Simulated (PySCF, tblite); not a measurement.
# C₈H₇N: changes of charge, electronic excitations

What do calculations give for the changes of charge, electronic excitations of C₈H₇N (`Cc1cccc(C#N)c1`)?

Programs: tblite 0.8.0 and PySCF 2.14.0, with routines of our own; each step states its level. All values are computed. Atoms count from 0.

### Step 1. The starting structure

16 atoms, charge 0, multiplicity 1; geometry from: start built from the parent or by distance geometry.

### Step 2. Geometry optimisation with GFN2-xTB

Job settings and geometry (Å):

```
{"job": {"kind": "relax", "xc": "GFN2-xTB", "basis": "xTB"}, "charge": 0, "multiplicity": 1}
C     -2.270900    -0.654000     0.068200
C     -0.887100    -0.114400     0.004700
C     -0.706400     1.241200     0.091500
C      0.542100     1.799800     0.029800
C      1.642700     0.924500    -0.037100
C      1.454900    -0.456200    -0.116900
C      2.633900    -1.306600    -0.221300
N      3.571700    -1.982400    -0.266400
C      0.201500    -1.002200    -0.071400
H     -3.021800     0.033600    -0.363200
H     -2.577500    -0.788000     1.149300
H     -2.388300    -1.661400    -0.381500
H     -1.616900     1.876600     0.181000
H      0.748900     2.852900     0.084700
H      2.650300     1.325200    -0.080500
H      0.007700    -2.070600    -0.093600
```

Launch:

```console
$ OMP_NUM_THREADS=1 python redox_run.py task.json out
```

One launch serves the whole session: the jobs run in the order shown.

The program printed:

```text
step      E/eV     max force
  0    -641.19458    2.034
  1    -641.31201    2.416
  2    -641.31862    3.002
  3    -641.36585    0.693
  4    -641.37794    0.406
  5    -641.38750    0.243
  6    -641.39591    0.187
  7    -641.39815    0.118
  8    -641.40027    0.094
  9    -641.40177    0.115
 10    -641.40284    0.077
 11    -641.40349    0.066
 12    -641.40400    0.064
 13    -641.40435    0.054
 14    -641.40458    0.034
 15    -641.40474    0.030
 16    -641.40490    0.039
 17    -641.40510    0.038
 18    -641.40533    0.038
 19    -641.40554    0.033
 20    -641.40573    0.031
 21    -641.40590    0.038
 22    -641.40605    0.033
 23    -641.40619    0.036
 24    -641.40630    0.039
 25    -641.40639    0.031
 26    -641.40645    0.019
 27    -641.40649    0.015
 28    -641.40652    0.013
 29    -641.40655    0.013
 30    -641.40657    0.012
 31    -641.40658    0.008
```

Relaxation path:

```tsv
step	energy from step 0 (eV)	largest force (eV/Å)
0	0.0000	2.0343
1	-0.1174	2.4162
2	-0.1240	3.0024
3	-0.1713	0.6929
4	-0.1834	0.4065
5	-0.1929	0.2428
6	-0.2013	0.1875
7	-0.2036	0.1180
8	-0.2057	0.0940
9	-0.2072	0.1150
10	-0.2083	0.0766
11	-0.2089	0.0656
12	-0.2094	0.0636
13	-0.2098	0.0545
14	-0.2100	0.0341
15	-0.2102	0.0296
16	-0.2103	0.0389
17	-0.2105	0.0382
18	-0.2108	0.0382
19	-0.2110	0.0332
20	-0.2111	0.0311
21	-0.2113	0.0385
22	-0.2115	0.0333
23	-0.2116	0.0363
24	-0.2117	0.0388
25	-0.2118	0.0313
26	-0.2119	0.0189
27	-0.2119	0.0152
28	-0.2119	0.0131
29	-0.2120	0.0128
30	-0.2120	0.0120
31	-0.2120	0.0083
```

Close pairs (by a distance rule), those that changed most:

```tsv
bond	before (Å)	after (Å)	change (Å)
C5–C6	1.457	1.414	-0.043
C0–H10	1.132	1.090	-0.041
C2–H12	1.114	1.081	-0.033
C5–C8	1.368	1.394	+0.026
C3–C4	1.408	1.382	-0.026
C0–H11	1.109	1.087	-0.022
C1–C2	1.370	1.392	+0.021
C1–C8	1.407	1.386	-0.020
```

The next job starts from the end point, and lists it.

### Step 3. Harmonic vibrations with GFN2-xTB

Job settings and geometry (Å):

```
{"job": {"kind": "ir", "xc": "GFN2-xTB", "basis": "xTB"}, "charge": 0, "multiplicity": 1}
C     -2.300247    -0.688862     0.098970
C     -0.915167    -0.124710     0.031134
C     -0.704114     1.249717     0.085212
C      0.575339     1.778117     0.043457
C      1.672203     0.943312    -0.051382
C      1.473097    -0.435944    -0.105732
C      2.585498    -1.303682    -0.203138
N      3.487812    -2.006746    -0.281497
C      0.183689    -0.964558    -0.065739
H     -3.015189    -0.018624    -0.372320
H     -2.596352    -0.818782     1.140390
H     -2.348198    -1.659408    -0.388459
H     -1.553412     1.913533     0.159824
H      0.717315     2.847894     0.083635
H      2.674950     1.342419    -0.085471
H      0.047579    -2.035787    -0.111705
```

The program printed:

```text
mode    cm-1     km/mol
  1     -21.4      0.42
  2     126.1      3.58
  3     131.3      5.86
  4     196.6      0.99
  5     335.4      1.75
  6     354.0      3.56
  7     423.8      6.81
  8     442.0      0.30
  9     510.8      0.03
 10     550.2      4.46
 11     573.8      3.19
 12     655.1      3.70
 13     712.1      0.23
 14     785.9     16.62
 15     881.3      0.14
 16     901.6      0.27
 17     930.7      0.02
 18     943.4      2.08
 19     989.7      0.13
 20    1019.0      4.02
 21    1031.6     11.69
 22    1131.1      0.96
 23    1171.5      3.23
 24    1189.5      0.04
 25    1267.0      1.45
 26    1278.9     22.31
 27    1321.1      1.58
 28    1404.5      7.03
 29    1426.6     11.53
 30    1467.2      6.84
 31    1480.5      4.55
 32    1481.6      2.15
 33    1577.7      8.19
 34    1593.3      7.68
 35    2376.7    233.62
 36    3000.7     21.00
 37    3040.5     19.83
 38    3044.7     17.26
 39    3078.1     10.15
 40    3082.5     22.77
 41    3087.3     33.16
 42    3097.3     35.79
ZPE 323.675  H(298)-E 347.930  G(298)-E 236.744 kJ/mol  S 372.92 J/(mol K)
```

The strongest bands and the atoms that carry them (share of the mass-weighted mode):

```tsv
cm⁻¹	km/mol	atoms
1279	22.3	C1 29 %, C5 24 %, H12 13 %, C3 10 %
2377	233.6	C6 60 %, N7 39 %
3001	21.0	H10 91 %
3040	19.8	H9 92 %
3045	17.3	H11 92 %
3082	22.8	H15 91 %
3087	33.2	H14 34 %, H13 31 %, H12 27 %
3097	35.8	H14 56 %, H13 31 %
```

### Step 4. Relaxing the molecule at PBE0-D3(BJ)/def2-SVP

Settings changed since step 3:

```diff
@@ -1,2 +1,2 @@
-{"job": {"kind": "ir", "xc": "GFN2-xTB", "basis": "xTB"}, "charge": 0, "multiplicity": 1}
+{"job": {"xc": "PBE0", "basis": "def2-SVP", "d3": "d3bj", "grid": 1, "kind": "geom"}, "charge": 0, "multiplicity": 1}
 C     -2.300247    -0.688862     0.098970
```

The program printed:

```text
step   0  E = -363.12435191  max force = 0.026205
step   1  E = -363.12621540  max force = 0.001968
step   2  E = -363.12622726  max force = 0.000255
optimisation converged
```

It took 72 s on 1 thread of Intel Xeon at 2.70GHz, shared host; peak memory 0.65 GiB.

Step by step:

```tsv
step	energy from step 0 (eV)	largest force component (eV/Å)
0	0.0000	1.3475
1	-0.0507	0.1012
2	-0.0510	0.0131
```

Close pairs (by a distance rule), those that changed most:

```tsv
bond	before (Å)	after (Å)	change (Å)
C5–C6	1.414	1.433	+0.019
C6–N7	1.147	1.160	+0.013
C2–H12	1.081	1.093	+0.013
C3–H13	1.080	1.092	+0.012
C0–H10	1.090	1.103	+0.012
C0–H9	1.087	1.099	+0.012
C0–H11	1.087	1.099	+0.012
C8–H15	1.081	1.092	+0.011
```

The end geometry stands in the next job.

```tsv
at the end point	value
point group (found at 0.08 Å tolerance)	C1
rotational constants (GHz, main isotopes)	3.299, 1.199, 0.884
dipole moment (D)	4.79
```

### Step 5. Harmonic vibrations (C8H7N): PBE0-D3(BJ)/def2-SVP

Job settings and geometry (Å):

```
{"job": {"xc": "PBE0", "basis": "def2-SVP", "d3": "d3bj", "grid": 2, "kind": "hessian"}, "charge": 0, "multiplicity": 1}
C     -2.312205    -0.694318     0.102269
C     -0.925075    -0.125833     0.029134
C     -0.708700     1.257200     0.084919
C      0.578093     1.790107     0.048125
C      1.683588     0.952443    -0.047590
C      1.484533    -0.433681    -0.107986
C      2.609424    -1.315152    -0.211730
N      3.519864    -2.028504    -0.294397
C      0.187040    -0.963852    -0.070847
H     -3.044924    -0.028095    -0.375300
H     -2.624561    -0.826848     1.151411
H     -2.372185    -1.677637    -0.384997
H     -1.567984     1.929473     0.156468
H      0.720402     2.872114     0.091091
H      2.696049     1.357888    -0.079928
H      0.053466    -2.046602    -0.122551
```

The program printed:

```text
coarse grid: 14096 points
cycle   1  E = -363.0195459688  dE =  1.333e+00  |g| = 4.551e-01  |ddm| = 4.947e+00
cycle   2  E = -362.8806229465  dE =  1.389e-01  |g| = 9.200e-01  |ddm| = 1.258e+00
cycle   3  E = -363.0697247000  dE = -1.891e-01  |g| = 1.371e-01  |ddm| = 7.888e-01
cycle   4  E = -363.0743184435  dE = -4.594e-03  |g| = 3.531e-02  |ddm| = 1.803e-01
cycle   5  E = -363.0746103207  dE = -2.919e-04  |g| = 1.032e-02  |ddm| = 5.396e-02
cycle   6  E = -363.0746381518  dE = -2.783e-05  |g| = 2.206e-03  |ddm| = 1.339e-02
cycle   7  E = -363.0746392533  dE = -1.102e-06  |g| = 8.257e-04  |ddm| = 3.426e-03
final grid: 138264 points
cycle   8  E = -363.1262842019  dE = -3.056e-05  |g| = 6.918e-03  |ddm| = 4.971e-02
cycle   9  E = -363.1262815153  dE =  2.687e-06  |g| = 7.632e-03  |ddm| = 1.903e-02
cycle  10  E = -363.1262972082  dE = -1.569e-05  |g| = 1.551e-03  |ddm| = 1.128e-02
cycle  11  E = -363.1262978923  dE = -6.841e-07  |g| = 3.428e-04  |ddm| = 2.158e-03
cycle  12  E = -363.1262979148  dE = -2.250e-08  |g| = 1.744e-04  |ddm| = 4.612e-04
cycle  13  E = -363.1262979211  dE = -6.318e-09  |g| = 5.193e-05  |ddm| = 1.602e-04
cycle  14  E = -363.1262979217  dE = -6.097e-10  |g| = 1.076e-05  |ddm| = 5.679e-05
cycle  15  E = -363.1262979217  dE = -2.888e-11  |g| = 4.286e-06  |ddm| = 1.684e-05
converged SCF energy = -363.1262979217

mode    cm-1
  1      23.6
  2     141.9
  3     148.0
  4     212.2
  5     344.5
  6     399.1
  7     464.5
  8     466.6
  9     533.8
 10     583.0
 11     615.1
 12     719.4
 13     730.1
 14     813.7
 15     913.3
 16     935.1
 17     949.4
 18    1011.9
 19    1018.2
 20    1020.3
 21    1053.0
 22    1122.1
 23    1182.0
 24    1184.9
 25    1293.2
 26    1310.1
 27    1393.4
 28    1395.3
 29    1442.5
 30    1459.5
 31    1488.5
 32    1532.9
 33    1665.1
 34    1692.1
 35    2393.1
 36    3058.1
 37    3144.0
 38    3172.7
 39    3204.0
 40    3219.9
 41    3222.9
 42    3239.4
ZPE 334.431  H(298)-E 357.786  G(298)-E 248.338 kJ/mol  S 367.09 J/(mol K)
```

It took 15 min on 1 thread of Intel Xeon at 2.70GHz, shared host; peak memory 2.3 GiB.

Zero-point energy 334.43 kJ/mol (xTB gave 323.68).

### Step 6. Single point (C₈H₇N): wB97X-D3(BJ)/ma-def2-SVP

Geometry: PBE0-D3(BJ)/def2-SVP.

Settings changed since step 5:

```diff
@@ -1,2 +1,2 @@
-{"job": {"xc": "PBE0", "basis": "def2-SVP", "d3": "d3bj", "grid": 2, "kind": "hessian"}, "charge": 0, "multiplicity": 1}
+{"job": {"kind": "sp", "xc": "wB97X", "basis": "ma-def2-SVP", "d3": "d3bj", "grid": 2}, "charge": 0, "multiplicity": 1}
 C     -2.312205    -0.694318     0.102269
```

The program printed:

```text
coarse grid: 14096 points
cycle   1  E = -363.6049131064  dE =  1.817e+00  |g| = 5.068e-01  |ddm| = 9.314e+00
cycle   2  E = -363.5628101658  dE =  4.210e-02  |g| = 7.450e-01  |ddm| = 2.283e+00
cycle   3  E = -363.6805408068  dE = -1.177e-01  |g| = 3.927e-02  |ddm| = 8.262e-01
cycle   4  E = -363.6811927074  dE = -6.519e-04  |g| = 1.717e-02  |ddm| = 2.751e-01
cycle   5  E = -363.6812659587  dE = -7.325e-05  |g| = 6.433e-03  |ddm| = 6.080e-02
cycle   6  E = -363.6812776917  dE = -1.173e-05  |g| = 1.300e-03  |ddm| = 2.161e-02
cycle   7  E = -363.6812783080  dE = -6.163e-07  |g| = 5.549e-04  |ddm| = 5.583e-03
final grid: 138264 points
cycle   8  E = -363.7190875944  dE = -1.601e-05  |g| = 2.001e-03  |ddm| = 1.147e-01
cycle   9  E = -363.7190883374  dE = -7.430e-07  |g| = 1.295e-03  |ddm| = 1.778e-02
cycle  10  E = -363.7190887667  dE = -4.293e-07  |g| = 2.105e-04  |ddm| = 3.624e-03
cycle  11  E = -363.7190887761  dE = -9.405e-09  |g| = 1.521e-04  |ddm| = 1.212e-03
cycle  12  E = -363.7190887815  dE = -5.369e-09  |g| = 3.239e-05  |ddm| = 3.715e-04
converged SCF energy = -363.7190887815
```

Wall time 20 s (1 thread of Intel Xeon at 2.70GHz, shared host); peak memory 0.97 GiB.

### Step 7. Single point (C₈H₇N+ (doublet)): wB97X-D3(BJ)/ma-def2-SVP

Geometry: PBE0-D3(BJ)/def2-SVP, that of another charge or spin state.

Settings changed since step 6:

```diff
@@ -1,2 +1,2 @@
-{"job": {"kind": "sp", "xc": "wB97X", "basis": "ma-def2-SVP", "d3": "d3bj", "grid": 2}, "charge": 0, "multiplicity": 1}
+{"job": {"kind": "sp", "xc": "wB97X", "basis": "ma-def2-SVP", "d3": "d3bj", "grid": 2}, "charge": 1, "multiplicity": 2}
 C     -2.312205    -0.694318     0.102269
```

The program printed:

```text
final grid: 138264 points
cycle   1  E = -363.3663454845  dE = -1.326e-09  |g| = 2.540e-05  |ddm| = 8.404e-05
converged SCF energy = -363.3663454845
```

Run time: 2.5 min. Hardware: 1 thread of Intel Xeon at 2.70GHz, shared host; peak memory 1.2 GiB.

### Step 8. Geometry optimisation with GFN2-xTB

This step treats C8H7N+ (doublet), labelled `C[C]1C=C(C#N)C=C[CH+]1` (the label fixes atoms and charge, not where charge and spin sit).

Job settings and geometry (Å):

```
{"job": {"kind": "relax", "xc": "GFN2-xTB", "basis": "xTB"}, "charge": 1, "multiplicity": 2}
C     -2.296000    -0.700400     0.097000
C     -0.935800    -0.117200     0.006100
C     -0.691300     1.249600     0.088100
C      0.575600     1.804700     0.027500
C      1.680400     0.948600    -0.036300
C      1.473500    -0.435400    -0.116800
C      2.609800    -1.309300    -0.222700
N      3.531300    -2.019500    -0.289400
C      0.196000    -0.970700    -0.072100
H     -3.054300    -0.030800    -0.370000
H     -2.631500    -0.830800     1.144500
H     -2.380600    -1.684300    -0.385100
H     -1.579200     1.931800     0.173100
H      0.727800     2.870200     0.082200
H      2.688600     1.374800    -0.079400
H      0.047100    -2.044700    -0.101500
```

The program printed:

```text
step      E/eV     max force
  0    -627.38408    2.918
  1    -627.29864    8.473
  2    -627.48260    1.213
  3    -627.50328    0.535
  4    -627.51107    0.204
  5    -627.51833    0.375
  6    -627.52237    0.237
  7    -627.52468    0.095
  8    -627.52607    0.104
  9    -627.52708    0.131
 10    -627.52759    0.073
 11    -627.52788    0.042
 12    -627.52813    0.057
 13    -627.52834    0.056
 14    -627.52847    0.027
 15    -627.52857    0.029
 16    -627.52867    0.041
 17    -627.52882    0.055
 18    -627.52899    0.045
 19    -627.52919    0.043
 20    -627.52943    0.047
 21    -627.52973    0.079
 22    -627.53008    0.086
 23    -627.53045    0.057
 24    -627.53082    0.043
 25    -627.53119    0.078
 26    -627.53148    0.068
 27    -627.53162    0.034
 28    -627.53169    0.019
 29    -627.53174    0.034
 30    -627.53183    0.047
 31    -627.53195    0.047
 32    -627.53206    0.034
 33    -627.53213    0.024
 34    -627.53219    0.025
 35    -627.53225    0.029
 36    -627.53233    0.025
 37    -627.53242    0.023
 38    -627.53249    0.023
 39    -627.53254    0.021
 40    -627.53259    0.020
 41    -627.53263    0.016
 42    -627.53267    0.017
 43    -627.53270    0.017
 44    -627.53274    0.017
 45    -627.53279    0.021
 46    -627.53284    0.021
 47    -627.53289    0.017
 48    -627.53292    0.016
 49    -627.53296    0.016
 50    -627.53298    0.012
 51    -627.53299    0.008
```

Step by step: (not every step is listed) (the energy doesn't fall at every step)

```tsv
step	energy from step 0 (eV)	largest force (eV/Å)
0	0.0000	2.9178
1	0.0854	8.4732
2	-0.0985	1.2129
3	-0.1192	0.5346
4	-0.1270	0.2041
5	-0.1342	0.3748
6	-0.1383	0.2375
7	-0.1406	0.0951
8	-0.1420	0.1045
11	-0.1438	0.0418
14	-0.1444	0.0274
17	-0.1447	0.0550
20	-0.1454	0.0467
23	-0.1464	0.0571
26	-0.1474	0.0677
29	-0.1477	0.0337
32	-0.1480	0.0340
35	-0.1482	0.0292
38	-0.1484	0.0226
41	-0.1486	0.0164
44	-0.1487	0.0175
46	-0.1488	0.0214
47	-0.1488	0.0172
48	-0.1488	0.0157
49	-0.1489	0.0157
50	-0.1489	0.0124
51	-0.1489	0.0081
```

Distances of close pairs at the start and the end, largest changes first:

```tsv
bond	before (Å)	after (Å)	change (Å)
C2–H12	1.123	1.081	-0.042
C1–C2	1.391	1.420	+0.029
C0–H9	1.114	1.090	-0.024
C6–N7	1.165	1.142	-0.023
C5–C6	1.437	1.419	-0.019
C0–C1	1.483	1.466	-0.017
C4–H14	1.095	1.081	-0.014
C4–C5	1.402	1.414	+0.012
```

The end geometry stands in the next job.

### Step 9. Harmonic vibrations with GFN2-xTB

Job settings and geometry (Å):

```
{"job": {"kind": "ir", "xc": "GFN2-xTB", "basis": "xTB"}, "charge": 1, "multiplicity": 2}
C     -2.283071    -0.683957     0.050448
C     -0.922057    -0.139096     0.074621
C     -0.708007     1.263766     0.118519
C      0.557169     1.796747     0.004894
C      1.658510     0.946789    -0.065186
C      1.460898    -0.452282    -0.110518
C      2.586615    -1.301847    -0.265749
N      3.502951    -1.980745    -0.327732
C      0.193622    -0.995096    -0.005000
H     -2.991561    -0.009974    -0.430704
H     -2.627643    -0.789897     1.090251
H     -2.331210    -1.680525    -0.386327
H     -1.558414     1.916864     0.257564
H      0.707252     2.865305     0.028922
H      2.663109     1.346151    -0.046786
H      0.053465    -2.065614    -0.041948
```

The program printed:

```text
mode    cm-1     km/mol
  1      32.8     12.85
  2     115.5      0.63
  3     134.3      3.46
  4     148.9      4.77
  5     300.7     12.27
  6     320.3     10.58
  7     345.7      0.49
  8     400.5      6.07
  9     490.1      7.72
 10     512.5      6.30
 11     522.8      2.17
 12     557.4     32.62
 13     684.7      1.59
 14     741.5     15.90
 15     824.2      6.42
 16     840.7      2.57
 17     915.2     20.88
 18     921.4     13.51
 19     927.9     15.37
 20     965.9      3.54
 21     987.7     11.66
 22    1107.9      5.18
 23    1139.9     30.99
 24    1163.0      5.17
 25    1228.8     37.55
 26    1251.1     94.09
 27    1296.4     70.56
 28    1306.9    330.16
 29    1333.3      2.67
 30    1349.3     15.90
 31    1391.6     63.25
 32    1430.0     38.19
 33    1440.9      2.68
 34    1523.8     33.99
 35    2371.9    112.44
 36    2876.1     99.21
 37    3017.0     80.58
 38    3033.7      5.51
 39    3077.4      9.29
 40    3080.8     12.55
 41    3094.7      1.59
 42    3105.4     11.73
ZPE 312.887  H(298)-E 338.469  G(298)-E 223.495 kJ/mol  S 385.63 J/(mol K)
```

Which atoms move in the most intense modes:

```tsv
cm⁻¹	km/mol	atoms
1251	94.1	C1 31 %, C5 18 %, H12 12 %
1296	70.6	H10 40 %, H9 28 %, H11 15 %
1307	330.2	H11 35 %, H10 26 %, H9 23 %, C0 12 %
1392	63.2	C3 28 %, C1 13 %
1430	38.2	H11 31 %, H9 30 %, C0 18 %
2372	112.4	C6 59 %, N7 40 %
2876	99.2	H10 92 %
3017	80.6	H9 72 %, H11 22 %
```

### Step 10. Optimising the geometry at PBE0-D3(BJ)/def2-SVP

This step treats C₈H₇N+ (doublet), labelled `C[C]1C=C(C#N)C=C[CH+]1` (the label fixes atoms and charge, not where charge and spin sit).

Settings changed since step 9:

```diff
@@ -1,2 +1,2 @@
-{"job": {"kind": "ir", "xc": "GFN2-xTB", "basis": "xTB"}, "charge": 1, "multiplicity": 2}
+{"job": {"xc": "PBE0", "basis": "def2-SVP", "d3": "d3bj", "grid": 1, "kind": "geom"}, "charge": 1, "multiplicity": 2}
 C     -2.283071    -0.683957     0.050448
```

The program printed:

```text
step   0  E = -362.78383893  max force = 0.039694
step   1  E = -362.78697824  max force = 0.014559
step   2  E = -362.78789854  max force = 0.003804
step   3  E = -362.78805272  max force = 0.001371
step   4  E = -362.78810453  max force = 0.000858
step   5  E = -362.78820972  max force = 0.002000
step   6  E = -362.78825868  max force = 0.001745
step   7  E = -362.78831039  max force = 0.001072
step   8  E = -362.78831397  max force = 0.000338
optimisation converged
```

Run time: 4.8 min. Hardware: 1 thread of Intel Xeon at 2.70GHz, shared host; peak memory 0.67 GiB.

Relaxation path:

```tsv
step	energy from step 0 (eV)	largest force component (eV/Å)
0	0.0000	2.0411
1	-0.0854	0.7487
2	-0.1105	0.1956
3	-0.1147	0.0705
4	-0.1161	0.0441
5	-0.1189	0.1028
6	-0.1203	0.0897
7	-0.1217	0.0551
8	-0.1218	0.0174
```

Close pairs (by a distance rule), those that changed most:

```tsv
bond	before (Å)	after (Å)	change (Å)
C4–C5	1.414	1.449	+0.035
C1–C2	1.420	1.450	+0.031
C6–N7	1.142	1.163	+0.021
C0–H9	1.090	1.107	+0.017
C2–H12	1.081	1.094	+0.013
C3–H13	1.079	1.092	+0.012
C4–H14	1.081	1.093	+0.012
C8–H15	1.080	1.092	+0.011
```

The end geometry stands in the next job.

```tsv
at the end point	value
point group (found at 0.08 Å tolerance)	Cs
rotational constants (GHz, main isotopes)	3.296, 1.197, 0.883
⟨S²⟩	0.772
```

(Continued in part 2 of 3.)
